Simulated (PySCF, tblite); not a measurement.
**C3H5F3SeSi: geometry, infrared bands and NMR shifts**

Aim: predict the infrared bands and NMR shifts of C3H5F3SeSi (`F[C@@H]1C[Si@@H](F)[Se][C@H]1F`).

Programs: tblite 0.8.0 and PySCF 2.14.0, with density-fitted response routines of our own. Each step states its level of theory. These are calculated values for one molecule in the gas phase, unless marked as measured. Atoms count from 0, in the outputs and in this text.

### Step 1. Starting geometry

13 atoms, charge 0, multiplicity 1; geometry from: force field or distance geometry start.

Bonds of the start (Å): F0–C1 1.39, C1–C2 1.47, C2–Si3 1.88, Si3–F4 1.66, Si3–Se5 2.31, Se5–C6 1.97, C6–F7 1.36, C6–C1 1.50, C1–H8 1.12, C2–H9 1.10, C2–H10 1.12, Si3–H11 1.47, C6–H12 1.10.

### Step 2. Geometry optimisation with GFN2-xTB

Job settings and geometry (Å):

```
{"job": {"kind": "relax", "xc": "GFN2-xTB", "basis": "xTB"}, "charge": 0, "multiplicity": 1}
F      0.693200     0.215100     1.859700
C      0.719400     0.573500     0.517300
C     -0.611700     0.824700    -0.059100
Si    -1.555500    -0.798100    -0.116400
F     -2.541300    -0.896300    -1.447100
Se     0.368500    -2.047800    -0.369300
C      1.483300    -0.424700    -0.301700
F      1.795200     0.043900    -1.541100
H      1.300800     1.526900     0.471700
H     -0.623000     1.281300    -1.055500
H     -1.214100     1.472300     0.627700
H     -2.228600    -1.101000     1.154200
H      2.409400    -0.669400     0.241900
```

Launch:

```
$ OMP_NUM_THREADS=1 python probes_run.py task.json out
```

One launch serves the whole session: the jobs run in the order shown.

Log:

```text
step      E/eV     max force
  0    -766.00878    2.662
  1    -766.18730    0.739
  2    -766.25513    0.644
  3    -766.30877    0.637
  4    -766.32542    0.359
  5    -766.33694    0.233
  6    -766.34724    0.271
  7    -766.35519    0.238
  8    -766.35957    0.144
  9    -766.36161    0.132
 10    -766.36291    0.106
 11    -766.36418    0.113
 12    -766.36532    0.104
 13    -766.36627    0.084
 14    -766.36704    0.080
 15    -766.36766    0.063
 16    -766.36807    0.045
 17    -766.36828    0.034
 18    -766.36842    0.029
 19    -766.36857    0.041
 20    -766.36875    0.044
 21    -766.36891    0.033
 22    -766.36901    0.024
 23    -766.36908    0.022
 24    -766.36916    0.034
 25    -766.36928    0.042
 26    -766.36939    0.034
 27    -766.36946    0.021
 28    -766.36951    0.018
 29    -766.36955    0.021
 30    -766.36959    0.019
 31    -766.36963    0.015
 32    -766.36965    0.013
 33    -766.36967    0.013
 34    -766.36969    0.013
 35    -766.36971    0.013
 36    -766.36972    0.013
 37    -766.36974    0.013
 38    -766.36976    0.013
 39    -766.36978    0.014
 40    -766.36981    0.016
 41    -766.36984    0.012
 42    -766.36986    0.012
 43    -766.36988    0.016
 44    -766.36991    0.017
 45    -766.36993    0.013
 46    -766.36996    0.011
 47    -766.36997    0.009
```

Step by step: (not every step is listed)

```tsv
step	energy from step 0 (eV)	largest force (eV/Å)
0	0.0000	2.6624
1	-0.1785	0.7392
2	-0.2464	0.6440
3	-0.3000	0.6370
4	-0.3166	0.3590
5	-0.3282	0.2328
6	-0.3385	0.2714
7	-0.3464	0.2380
8	-0.3508	0.1442
11	-0.3554	0.1128
14	-0.3583	0.0799
17	-0.3595	0.0337
20	-0.3600	0.0441
23	-0.3603	0.0222
26	-0.3606	0.0341
29	-0.3608	0.0206
32	-0.3609	0.0135
35	-0.3609	0.0135
38	-0.3610	0.0132
41	-0.3611	0.0122
42	-0.3611	0.0124
43	-0.3611	0.0164
44	-0.3611	0.0174
45	-0.3611	0.0133
46	-0.3612	0.0114
47	-0.3612	0.0092
```

Distances of close pairs at the start and the end, largest changes first:

```tsv
bond	before (Å)	after (Å)	change (Å)
Si3–F4	1.659	1.610	-0.049
C1–C2	1.472	1.515	+0.043
Si3–Se5	2.308	2.267	-0.041
C2–H10	1.120	1.088	-0.032
C1–C6	1.500	1.528	+0.028
C2–Si3	1.878	1.904	+0.026
Si3–H11	1.469	1.448	-0.021
C1–H8	1.118	1.099	-0.019
```

The end geometry stands in the next job.

### Step 3. Infrared spectrum with GFN2-xTB

Job settings and geometry (Å):

```
{"job": {"kind": "ir", "xc": "GFN2-xTB", "basis": "xTB"}, "charge": 0, "multiplicity": 1}
F      0.685388     0.280682     1.821386
C      0.738714     0.653553     0.494768
C     -0.668895     0.863558    -0.025666
Si    -1.503079    -0.846583    -0.095276
F     -2.501582    -0.874380    -1.357569
Se     0.362748    -2.096223    -0.408695
C      1.470203    -0.453773    -0.262345
F      1.767879    -0.003893    -1.515139
H      1.342657     1.570827     0.452261
H     -0.616335     1.306341    -1.020503
H     -1.192423     1.558121     0.627323
H     -2.304010    -1.239738     1.045313
H      2.414347    -0.718006     0.226413
```

Log:

```text
mode    cm-1     km/mol
  1      42.2      0.06
  2      93.1      6.99
  3     141.8     10.71
  4     172.7      3.72
  5     194.2     18.05
  6     259.9     14.64
  7     277.9      1.31
  8     376.9     38.90
  9     395.4      3.01
 10     461.1      0.64
 11     533.7     14.94
 12     555.7    154.37
 13     633.3    131.16
 14     661.7     40.57
 15     748.6     52.33
 16     783.8    127.48
 17     831.6    202.87
 18     915.0      3.17
 19     983.0     96.56
 20    1029.3    116.62
 21    1097.2     17.39
 22    1102.8     31.34
 23    1171.5     25.29
 24    1218.3     23.22
 25    1245.1     14.50
 26    1274.2     27.44
 27    1286.9     20.07
 28    1435.9      7.05
 29    2380.0    207.24
 30    2902.8     30.03
 31    2930.2     12.12
 32    2996.3      8.98
 33    3021.8      6.82
```

Which atoms move in the most intense modes:

```tsv
cm⁻¹	km/mol	atoms
556	154.4	H11 87 %
633	131.2	H11 71 %, C6 13 %
749	52.3	C2 49 %, H9 14 %, Si3 14 %
784	127.5	C2 28 %, H10 27 %, H9 18 %
832	202.9	F4 45 %, Si3 42 %
983	96.6	C1 30 %, F0 22 %, H9 22 %, H10 14 %
1029	116.6	C6 52 %, F7 31 %, H12 11 %
2380	207.2	H11 97 %
```

### Step 4. Shielding tensors: PBE0/pcSseg-1

The job, as its differences from that of step 3:

```diff
@@ -1,2 +1,2 @@
-{"job": {"kind": "ir", "xc": "GFN2-xTB", "basis": "xTB"}, "charge": 0, "multiplicity": 1}
+{"job": {"kind": "nmr", "xc": "PBE0", "basis": "pcSseg-1"}, "charge": 0, "multiplicity": 1}
 F      0.685388     0.280682     1.821386
```

With the program's defaults for keys left out, this is: GIAO PBE0/pcSseg-1 NMR shielding, non-relativistic, gas phase.

Log:

```text
coarse grid: 57544 points
cycle   1  E = -3106.7397156199  dE =  1.497e-02  |g| = 1.046e+00  |ddm| = 3.480e+00
cycle   2  E = -3106.5992356008  dE =  1.405e-01  |g| = 1.331e+00  |ddm| = 1.472e+00
cycle   3  E = -3106.8581270691  dE = -2.589e-01  |g| = 2.160e-01  |ddm| = 1.047e+00
cycle   4  E = -3106.8647426057  dE = -6.616e-03  |g| = 5.223e-02  |ddm| = 1.711e-01
cycle   5  E = -3106.8651994693  dE = -4.569e-04  |g| = 1.328e-02  |ddm| = 5.080e-02
cycle   6  E = -3106.8652445386  dE = -4.507e-05  |g| = 2.634e-03  |ddm| = 1.623e-02
cycle   7  E = -3106.8652462128  dE = -1.674e-06  |g| = 1.326e-03  |ddm| = 4.112e-03
final grid: 120296 points
cycle   8  E = -3106.8651850307  dE =  2.315e-07  |g| = 1.818e-03  |ddm| = 3.271e-03
cycle   9  E = -3106.8651843477  dE =  6.830e-07  |g| = 2.601e-03  |ddm| = 3.834e-03
cycle  10  E = -3106.8651856643  dE = -1.317e-06  |g| = 1.651e-04  |ddm| = 2.305e-03
cycle  11  E = -3106.8651856707  dE = -6.418e-09  |g| = 1.495e-05  |ddm| = 1.478e-04
cycle  12  E = -3106.8651856707  dE = -4.138e-11  |g| = 5.485e-06  |ddm| = 1.905e-05
converged SCF energy = -3106.8651856707

GIAO shielding tensors (ppm)
atom      isotropic    diamagn.    paramagn.     s11        s22        s33       span
  0 F      369.400     474.832    -105.432    334.346    367.992    405.862     71.516
  1 C       91.667     244.708    -153.041     66.997     80.150    127.854     60.857
  2 C      160.790     254.472     -93.682    140.669    160.542    181.160     40.491
  3 Si     302.616     875.485    -572.869    246.236    314.253    347.359    101.123
  4 F      351.223     465.345    -114.122    318.260    361.035    374.374     56.114
  5 Se    1750.302    3001.566   -1251.264   1277.344   1835.759   2137.804    860.460
  6 C       69.332     243.755    -174.423     24.497     78.735    104.763     80.267
  7 F      345.568     474.632    -129.064    274.429    328.145    434.131    159.702
  8 H       26.289      29.193      -2.904     23.167     25.067     30.634      7.467
  9 H       30.040      30.504      -0.463     26.379     27.151     36.592     10.213
 10 H       29.886      29.819       0.068     25.476     27.181     37.002     11.527
 11 H       25.540      27.143      -1.604     21.382     23.587     31.650     10.269
 12 H       24.888      29.160      -4.272     21.166     23.433     30.065      8.899
```

Run time: 34 s. Hardware: 1 thread of Arm Neoverse V2, shared host; peak memory 0.98 GiB.

The references, computed at this level on geometries of the same kind, shield at (ppm): 1H TMS 31.72, 13C TMS 186.9, 29Si TMS 349.2, 19F CFCl3 170.9, 77Se Me2Se 1758. Their shielding less the atom's gives the shift. The references are single molecules in the gas phase, so shifts against H2O, NH3, PH3, H3PO4 or CFCl3 are not on the usual liquid scales and can be off by tens of ppm.

```tsv
atoms	environment	σ (ppm)	δ (ppm)
C6	sp3 CH bonded to F and Se	69.3	117.6
C1	sp3 CH bonded to F	91.7	95.3
C2	sp3 CH2 bonded to Si	160.8	26.1
H12	hydrogen on an sp3 CH bonded to F and Se	24.89	6.83
H11	hydrogen on a silicon bonded to C, F, Se, in a 5-membered ring	25.54	6.18
H8	hydrogen on an sp3 CH bonded to F	26.29	5.43
H10	hydrogen on an sp3 CH2 bonded to Si	29.89	1.83
H9	hydrogen on an sp3 CH2 bonded to Si	30.04	1.68
F7	fluorine on an sp3 carbon	345.6	-174.6
F4	fluorine bonded to Si	351.2	-180.3
F0	fluorine on an sp3 carbon	369.4	-198.5
Si3	silicon bonded to C, F, Se, H, in a 5-membered ring	302.6	46.5
Se5	selenium bonded to C, Si, in a 5-membered ring	1750	8
```

The run also stored atomic charges by several schemes (e):

```tsv
atoms	Mulliken	IAO	Hirshfeld	ESP fit
F0	-0.32	-0.32	-0.10	-0.19
C1	0.13	0.17	0.05	-0.01
C2	-0.52	-0.58	-0.17	-0.65
Si3	1.07	1.08	0.39	0.70
F4	-0.41	-0.53	-0.20	-0.29
Se5	-0.34	-0.11	-0.05	-0.14
C6	0.14	0.06	0.04	-0.20
F7	-0.30	-0.30	-0.10	-0.10
```

Mayer bond orders: F0–C1 0.88, C1–C2 1.01, C2–Si3 0.88, Si3–F4 0.95, Si3–Se5 0.93, Se5–C6 1.00, C6–F7 0.89, C6–C1 0.96.

Ring of atoms C1, C2, Si3, Se5, C6: NICS(0) -5.6, NICS(1) -4.2, NICS(1)zz -1.6 ppm (means of both faces; NICS(1) differs between them: -5.4 and -3.0).

Orbitals, density, ELF and potential are computed afterwards from the orbital file.

Frontier orbitals at PBE0/pcSseg-1, with the share of their density that lies nearest to each atom:

```tsv
orbital	energy (eV)	lies on
HOMO	-7.34	Se5 82 %
LUMO	-0.49	Se5 37 %; C6 21 %; Si3 13 %
```

ELF in a plane through or near 6 of the atoms.

Ten even steps from '0' (0.00) to '9' (1.00):
```
0000000000000000000000000000
0000000000000000000000000000
0000000000000000000000000000
0000000000000001100000000000
0000000001000159995000000000
0000000489620289998100000000
0000002999982379995000000000
0000002999986767872000000000
0000000379613974775210000000
0000000004755658961110000000
0000002456897115247021000000
0000049997436225147121000000
0000059999578447730121000000
0000028986574333884100000000
0000000000252552652000000000
0000000000465223641000000000
0000000000368887520000000000
0000000000246775210000000000
0000000000001221000000000000
0000000000000000000000000000
```
The map spans 10.6 Å across and 9.5 Å up, centred on the molecule. Atoms in the plane (x, y in Å): C1 (-0.9, 0.6), Si3 (1.6, -0.5), Se5 (0.1, -2.1), C6 (-1.3, -0.8), H8 (-1.6, 1.3), H10 (0.9, 1.9).

log10 of the density (e/Å³) in the same plane.

Ten even steps from ' ' (-4.0) to '@' (2.2):
```
                                                        
                                                        
                            ........                    
                  ........::::::::::....                
            ..::::::::::::--========--::..              
          ..::----======--==++++++++==--::..            
          ..--==++++**++++++++****++==--::....          
          ..--==++****************++==----::....        
        ....--==++****####********++++====--::::..      
        ..::--====++****************++++++==----::      
        ::::==++++********++++++**##%%**++++==--::..    
      ..::--==******%%##**++++++**##%%**++++==--::..    
      ..::--==**********************++++++====--::..    
      ..::--==++++++++****####****++++======--::..      
        ..::::----==++++**@@@@##++++==----::::..        
          ....::----==++**####**++====--::....          
              ..::--====++++++++====--::..              
                ..::----========----::....              
                  ..::::--------::::..                  
                    ......::::......                    
```
The map spans 10.6 Å across and 9.5 Å up, centred on the molecule. Atoms in the plane (x, y in Å): C1 (-0.9, 0.6), Si3 (1.6, -0.5), Se5 (0.1, -2.1), C6 (-1.3, -0.8), H8 (-1.6, 1.3), H10 (0.9, 1.9).

On the surface of density 0.002 e/bohr³ the electrostatic potential runs from -0.95 V near F4 to 1.51 V near Si3.

### Step 5. What came out

```
                                 quantity                             value
strongest single infrared mode (GFN2-xTB)             2380 cm⁻¹, 207 km/mol
             zero-point energy (GFN2-xTB)                     48.8 kcal/mol
   13C shifts against TMS (PBE0/pcSseg-1)             117.6, 95.3, 26.1 ppm
    1H shifts against TMS (PBE0/pcSseg-1)  6.83, 6.18, 5.43, 1.83, 1.68 ppm
 19F shifts against CFCl3 (PBE0/pcSseg-1)        -174.6, -180.3, -198.5 ppm
  29Si shifts against TMS (PBE0/pcSseg-1)                          46.5 ppm
77Se shifts against Me2Se (PBE0/pcSseg-1)                             8 ppm
    surface potential, least and greatest                -0.95 V and 1.51 V
```

Over 47 steps the energy fell by 0.361 eV; of the close pairs, Si3–F4 changed most, 1.659 to 1.610 Å. No mode is imaginary among the 33: a minimum at this level. The strongest single mode, at 2380 cm⁻¹, moves mainly H11. GFN2-xTB is a fitted tight-binding method: band positions and strengths are rough. Its intensities can rank the bands wrongly. The most deshielded carbon is C6 (sp3 CH bonded to F and Se), at 117.6 ppm: deshielded by the electronegative neighbour. The most deshielded hydrogen is H12 (hydrogen on an sp3 CH bonded to F and Se), at 6.83 ppm: its carbon carries F, an electronegative neighbour. At PBE0/pcSseg-1: The widest tensor belongs to Se5: span 860 ppm, with a paramagnetic part of -1251 ppm. By nearest atom (PBE0/pcSseg-1), the HOMO sits on Se5 82 % and the LUMO on Se5 37 %; C6 21 %. Spin-orbit coupling is left out, which matters for shieldings and couplings at and beside the heavy atoms.
